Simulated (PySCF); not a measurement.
**CHBClN (SMILES N#CBCl) at HF/ma-def2-SVP**

Aim: the adiabatic ionisation energy of CHBClN at HF/ma-def2-SVP, from 2 runs. 

The calculation is run with PySCF 2.14.0.

2 further runs of the same task are left out: 2 set aside as unsound or not needed.

## Step 1: The molecule

CHBClN has 5 atoms, charge 0, and is taken as a singlet. As SMILES, `N#CBCl`. All atoms were displaced at random from a relaxed shape. The run starts from this shape.

Bond lengths: N1–C2 1.289 Å, C2–B3 1.355 Å, B3–Cl4 1.923 Å, B3–H5 1.302 Å. Angles: N1–C2–B3 168.2°, C2–B3–Cl4 119.8°, C2–B3–H5 128.5°, Cl4–B3–H5 110.4°.

## Step 2: A structure relaxation at HF/ma-def2-SVP

Input file input.py:

```python
from pyscf import gto, scf
from pyscf.geomopt.geometric_solver import kernel as optimise

mol = gto.M(
    atom='''
N      1.104734    -1.458494     1.139377
C      0.562947    -0.586318     0.359613
B     -0.096440     0.444280    -0.222973
Cl    -1.715481     0.108336    -1.205299
H      0.326543     1.655750    -0.445909
''',
    spin=0,
    verbose=3,
    charge=0,
    basis='ma-def2-svp',
    max_memory=1860,
)

calc0 = scf.RHF(mol)
converged, mol_eq = optimise(calc0, maxsteps=100)
print('converged:', converged)
print(mol_eq.tostring())

calc0.reset(mol_eq)
mol = mol_eq
calc0.kernel()
e_final = calc0.e_tot
print('E = %.10f Eh' % e_final)
calc0.analyze()
```

The run is started by

```
$ OMP_NUM_THREADS=1 python input.py
```

The log of the run:

```text
maxiter                   100
----------------------------------------------------------
Custom engine selected.
Bonds will be generated from interatomic distances less than 1.20 times sum of covalent radii
15 internal coordinates being used (instead of 15 Cartesians)
Internal coordinate system (atoms numbered from 1):
Distance 1-2
Distance 2-3
Distance 3-4
Distance 3-5
Angle 2-3-5
Angle 4-3-5
LinearAngleX 1-2-3
LinearAngleY 1-2-3
Out-of-Plane 3-2-4-5
Translation-X 1-5
Translation-Y 1-5
Translation-Z 1-5
Rotation-A 1-5
Rotation-B 1-5
Rotation-C 1-5
> ===== Optimization Info: ====
> Job type: Energy minimization
> Maximum number of optimization cycles: 100
> Initial / maximum trust radius (Angstrom): 0.100 / 0.300
> Convergence Criteria:
> Will converge when all 5 criteria are reached:
>  |Delta-E| < 1.00e-06
>  RMS-Grad  < 3.00e-04
>  Max-Grad  < 4.50e-04
>  RMS-Disp  < 1.20e-03
>  Max-Disp  < 1.80e-03
> === End Optimization Info ===

Geometry optimization cycle 1
Cartesian coordinates (Angstrom)
 Atom        New coordinates             dX        dY        dZ
   N   1.104734  -1.458494   1.139377    0.000000  0.000000  0.000000
   C   0.562947  -0.586318   0.359613    0.000000  0.000000 -0.000000
   B  -0.096440   0.444280  -0.222973    0.000000  0.000000  0.000000
  Cl  -1.715481   0.108336  -1.205299    0.000000  0.000000  0.000000
   H   0.326543   1.655750  -0.445909    0.000000  0.000000  0.000000

WARN: Mole.unit (angstrom) is changed to Bohr

converged SCF energy = -576.790826474139
--------------- RHF_Scanner gradients ---------------
         x                y                z
0 N     0.1108516910    -0.1792976455     0.1649516559
1 C    -0.1849840738     0.2960323252    -0.2416803275
2 B     0.1026473066    -0.1540135020     0.1241890373
3 Cl    -0.0397989463    -0.0054638741    -0.0299351068
4 H     0.0112840225     0.0427426964    -0.0175252590
----------------------------------------------
cycle 1: E = -576.790826474  dE = -576.791  norm(grad) = 0.553497
Step    0 : Gradient = 2.475e-01/4.246e-01 (rms/max) Energy = -576.7908264741
Hessian Eigenvalues: 4.50000e-02 5.00000e-02 5.00000e-02 ... 2.50000e-01 5.39478e-01 7.02589e-01

Geometry optimization cycle 2
Cartesian coordinates (Angstrom)
 Atom        New coordinates             dX        dY        dZ
   N   1.042771  -1.378203   1.112081   -0.061963  0.080291 -0.027296
   C   0.606211  -0.650995   0.396509    0.043264 -0.064677  0.036896
   B  -0.064964   0.449233  -0.348064    0.031476  0.004953 -0.125091
  Cl  -1.676901   0.131170  -1.143787    0.038580  0.022834  0.061512
   H   0.275186   1.612349  -0.391929   -0.051357 -0.043401  0.053980
converged SCF energy = -576.872999327868
--------------- RHF_Scanner gradients ---------------
         x                y                z
0 N    -0.0351554976     0.0581845603    -0.0507604756
1 C     0.0159535349    -0.0328114753     0.0300267509
2 B     0.0507059904    -0.0367256450     0.0341487624
3 Cl    -0.0264735231    -0.0015207079    -0.0115114874
4 H    -0.0050305046     0.0128732678    -0.0019035504
----------------------------------------------
cycle 2: E = -576.872999328  dE = -0.0821729  norm(grad) = 0.124688
Step    1 : Displace = 9.832e-02/1.291e-01 (rms/max) Trust = 1.000e-01 (=) Grad = 5.576e-02/8.484e-02 (rms/max) E (change) = -576.8729993279 (-8.217e-02) Quality = 0.926
Hessian Eigenvalues: 4.74927e-02 5.00000e-02 5.00000e-02 ... 2.50001e-01 4.85342e-01 1.01262e+00

Geometry optimization cycle 3
Cartesian coordinates (Angstrom)
 Atom        New coordinates             dX        dY        dZ
   N   1.081673  -1.430062   1.069732    0.038902 -0.051859 -0.042349
   C   0.571810  -0.630355   0.427306   -0.034400  0.020640  0.030797
   B  -0.172360   0.530138  -0.258610   -0.107397  0.080905  0.089454
  Cl  -1.599855   0.113200  -1.151224    0.077046 -0.017970 -0.007437
   H   0.301036   1.580633  -0.462395    0.025850 -0.031716 -0.070465
converged SCF energy = -576.877521677361
--------------- RHF_Scanner gradients ---------------
         x                y                z
0 N     0.0096416941    -0.0153126733     0.0179016287
1 C    -0.0136837676     0.0156460676    -0.0330186437
2 B    -0.0021325457     0.0143585734     0.0248010932
3 Cl     0.0111627402    -0.0008418457    -0.0006209938
4 H    -0.0049881210    -0.0138501219    -0.0090630844
----------------------------------------------
cycle 3: E = -576.877521677  dE = -0.00452235  norm(grad) = 0.0584854
Step    2 : Displace = 9.754e-02/1.608e-01 (rms/max) Trust = 1.414e-01 (+) Grad = 2.616e-02/3.902e-02 (rms/max) E (change) = -576.8775216774 (-4.522e-03) Quality = 0.466
Hessian Eigenvalues: 5.00000e-02 5.00000e-02 5.00000e-02 ... 2.50326e-01 4.46776e-01 1.08448e+00

[... 8 lines left out ...]
converged SCF energy = -576.864828815725
[... 21 lines left out ...]
converged SCF energy = -576.880726776138
[... 20 lines left out ...]
converged SCF energy = -576.881030484771
[... 20 lines left out ...]
converged SCF energy = -576.882122645353
[... 20 lines left out ...]
converged SCF energy = -576.882163431452
[... 20 lines left out ...]
converged SCF energy = -576.882249147796
[... 20 lines left out ...]
converged SCF energy = -576.882309847078
[... 20 lines left out ...]
converged SCF energy = -576.88232562697
[... 12 lines left out ...]
Geometry optimization cycle 12
Cartesian coordinates (Angstrom)
 Atom        New coordinates             dX        dY        dZ
   N   1.106164  -1.416647   1.075037    0.000341 -0.001436 -0.002759
   C   0.562942  -0.622205   0.471149   -0.002801  0.001326  0.003430
   B  -0.154656   0.490507  -0.345192    0.001155  0.000658  0.000118
  Cl  -1.648867   0.127413  -1.163557    0.001279 -0.001534  0.000341
   H   0.316721   1.584486  -0.412628    0.000026  0.000987 -0.001129
converged SCF energy = -576.882331740428
--------------- RHF_Scanner gradients ---------------
         x                y                z
0 N    -0.0002185098     0.0002800848    -0.0001761779
1 C     0.0003412282    -0.0003357030     0.0001474545
2 B    -0.0001092604     0.0001151397     0.0002054229
3 Cl    -0.0000781283    -0.0000263841    -0.0001156420
4 H     0.0000646704    -0.0000331374    -0.0000610576
----------------------------------------------
cycle 12: E = -576.88233174  dE = -6.11346e-06  norm(grad) = 0.000710411
Step   11 : Displace = 2.800e-03/4.554e-03 (rms/max) Trust = 1.461e-02 (+) Grad = 3.177e-04/5.009e-04 (rms/max) E (change) = -576.8823317404 (-6.113e-06) Quality = 1.176
Hessian Eigenvalues: 4.98425e-02 5.00000e-02 5.00000e-02 ... 4.34037e-01 5.44896e-01 1.50556e+00

Geometry optimization cycle 13
Cartesian coordinates (Angstrom)
 Atom        New coordinates             dX        dY        dZ
   N   1.106034  -1.416860   1.074864   -0.000130 -0.000213 -0.000173
   C   0.562539  -0.622064   0.471450   -0.000403  0.000140  0.000301
   B  -0.154169   0.490441  -0.345730    0.000487 -0.000066 -0.000538
  Cl  -1.648569   0.127224  -1.163184    0.000298 -0.000189  0.000373
   H   0.316468   1.584813  -0.412591   -0.000253  0.000327  0.000037
converged SCF energy = -576.88233214009
--------------- RHF_Scanner gradients ---------------
         x                y                z
0 N    -0.0000135556     0.0000188857    -0.0000182331
1 C     0.0000143615    -0.0000354309     0.0000137324
2 B    -0.0000298585     0.0000048232     0.0000163344
3 Cl     0.0000201168    -0.0000042567     0.0000032908
4 H     0.0000089359     0.0000159787    -0.0000151246
----------------------------------------------
cycle 13: E = -576.88233214  dE = -3.99661e-07  norm(grad) = 6.85727e-05
Step   12 : Displace = 5.151e-04/7.219e-04 (rms/max) Trust = 2.066e-02 (+) Grad = 3.067e-05/4.062e-05 (rms/max) E (change) = -576.8823321401 (-3.997e-07) Quality = 1.049
Hessian Eigenvalues: 4.98425e-02 5.00000e-02 5.00000e-02 ... 4.34037e-01 5.44896e-01 1.50556e+00
Converged! =D

converged: True
N           1.10603424       -1.41686005        1.07486381
C           0.56253894       -0.62206420        0.47144975
B          -0.15416936        0.49044142       -0.34572989
Cl         -1.64856919        0.12722373       -1.16318366
H           0.31646837        1.58481310       -0.41259101
converged SCF energy = -576.882332140104
E = -576.8823321401 Eh
**** MO energy ****
MO #1   energy= -104.841118584037  occ= 2
MO #2   energy= -15.6099707200163  occ= 2
MO #3   energy= -11.2833623646695  occ= 2
MO #4   energy= -10.6038236374291  occ= 2
MO #5   energy= -8.07835017714191  occ= 2
MO #6   energy= -8.07620942795936  occ= 2
MO #7   energy= -8.0755009395613   occ= 2
MO #8   energy= -7.73564001041308  occ= 2
MO #9   energy= -1.24372052291638  occ= 2
MO #10  energy= -1.15234750264888  occ= 2
MO #11  energy= -0.820621187557701 occ= 2
MO #12  energy= -0.654462089405505 occ= 2
MO #13  energy= -0.605099725956974 occ= 2
MO #14  energy= -0.583802860994753 occ= 2
MO #15  energy= -0.533375733117438 occ= 2
MO #16  energy= -0.502314913800752 occ= 2
MO #17  energy= -0.499279932885159 occ= 2
MO #18  energy= -0.485359982660803 occ= 2
MO #19  energy= 0.0114696540794816 occ= 0
MO #20  energy= 0.0411777854186823 occ= 0
MO #21  energy= 0.0650240920108374 occ= 0
MO #22  energy= 0.0748626981059533 occ= 0
MO #23  energy= 0.0772377162245117 occ= 0
MO #24  energy= 0.130475913858408  occ= 0
MO #25  energy= 0.148882085857031  occ= 0
MO #26  energy= 0.171284582185892  occ= 0
MO #27  energy= 0.171887682805892  occ= 0
MO #28  energy= 0.182529369022612  occ= 0
MO #29  energy= 0.217274507511646  occ= 0
MO #30  energy= 0.21880181499964   occ= 0
MO #31  energy= 0.240881965433086  occ= 0
MO #32  energy= 0.257348419142638  occ= 0
MO #33  energy= 0.25990906054015   occ= 0
MO #34  energy= 0.265708492030666  occ= 0
MO #35  energy= 0.282762638563501  occ= 0
MO #36  energy= 0.335172163238029  occ= 0
MO #37  energy= 0.344820709958393  occ= 0
MO #38  energy= 0.362004461611637  occ= 0
MO #39  energy= 0.374646878943405  occ= 0
MO #40  energy= 0.444222648794422  occ= 0
MO #41  energy= 0.514834231397236  occ= 0
MO #42  energy= 0.538174947679764  occ= 0
MO #43  energy= 0.545225467063027  occ= 0
MO #44  energy= 0.566731412330841  occ= 0
MO #45  energy= 0.861439801105726  occ= 0
MO #46  energy= 0.866897827459886  occ= 0
MO #47  energy= 0.883370024074621  occ= 0
MO #48  energy= 0.883724073520581  occ= 0
MO #49  energy= 0.911969563342483  occ= 0
MO #50  energy= 0.943307279991943  occ= 0
MO #51  energy= 0.986705874662526  occ= 0
MO #52  energy= 1.01774172853551   occ= 0
MO #53  energy= 1.04823457527704   occ= 0
MO #54  energy= 1.09674537922075   occ= 0
MO #55  energy= 1.10621697633209   occ= 0
MO #56  energy= 1.21224914779117   occ= 0
MO #57  energy= 1.23823071704157   occ= 0
MO #58  energy= 1.30827530296466   occ= 0
MO #59  energy= 1.30832677479284   occ= 0
MO #60  energy= 1.34267183530562   occ= 0
MO #61  energy= 1.36149178524798   occ= 0
MO #62  energy= 1.39185778336145   occ= 0
MO #63  energy= 1.46357552621631   occ= 0
MO #64  energy= 1.49891369623017   occ= 0
MO #65  energy= 1.54567034912119   occ= 0
MO #66  energy= 1.67618285761506   occ= 0
MO #67  energy= 1.77875618588484   occ= 0
MO #68  energy= 1.86416618822556   occ= 0
MO #69  energy= 1.89079583751232   occ= 0
MO #70  energy= 1.96103420518738   occ= 0
MO #71  energy= 2.12414518739449   occ= 0
MO #72  energy= 2.24128336528241   occ= 0
MO #73  energy= 2.58477489316774   occ= 0
MO #74  energy= 2.58735797006521   occ= 0
MO #75  energy= 3.16123986888756   occ= 0
MO #76  energy= 3.29873376527481   occ= 0
MO #77  energy= 3.33859369553913   occ= 0
MO #78  energy= 3.85919313099775   occ= 0
 ** Mulliken atomic charges  **
charge of    0N =     -0.16149
charge of    1C =      0.01368
charge of    2B =      0.19551
charge of    3Cl =     -0.06030
charge of    4H =      0.01260
Dipole moment(X, Y, Z, Debye): -0.77112,  2.28099, -1.23683
```

Run time: 30 s. Hardware: 1 thread of Arm Neoverse V2, shared host; peak memory 0.17 GiB.

Step by step:

```
step  energy from the first frame kept (eV)  largest force (eV/Å)
   0                                 0.0000               21.8325
   1                                -2.2360                4.3627
   2                                -2.3591                2.0063
   3                                -2.0137                6.3307
   4                                -2.4463                2.2483
   5                                -2.4546                1.5589
   6                                -2.4843                0.3082
   7                                -2.4854                0.4651
   8                                -2.4877                0.1623
   9                                -2.4894                0.0691
  10                                -2.4898                0.0719
  11                                -2.4900                0.0258
  12                                -2.4900                0.0021
```

After the run. Bond lengths: N1–C2 1.136 Å, C2–B3 1.555 Å, B3–Cl4 1.742 Å, B3–H5 1.193 Å. Angles: N1–C2–B3 178.6°, C2–B3–Cl4 119.5°, C2–B3–H5 120.2°, Cl4–B3–H5 120.2°.

(Continued in part 2 of 2.)
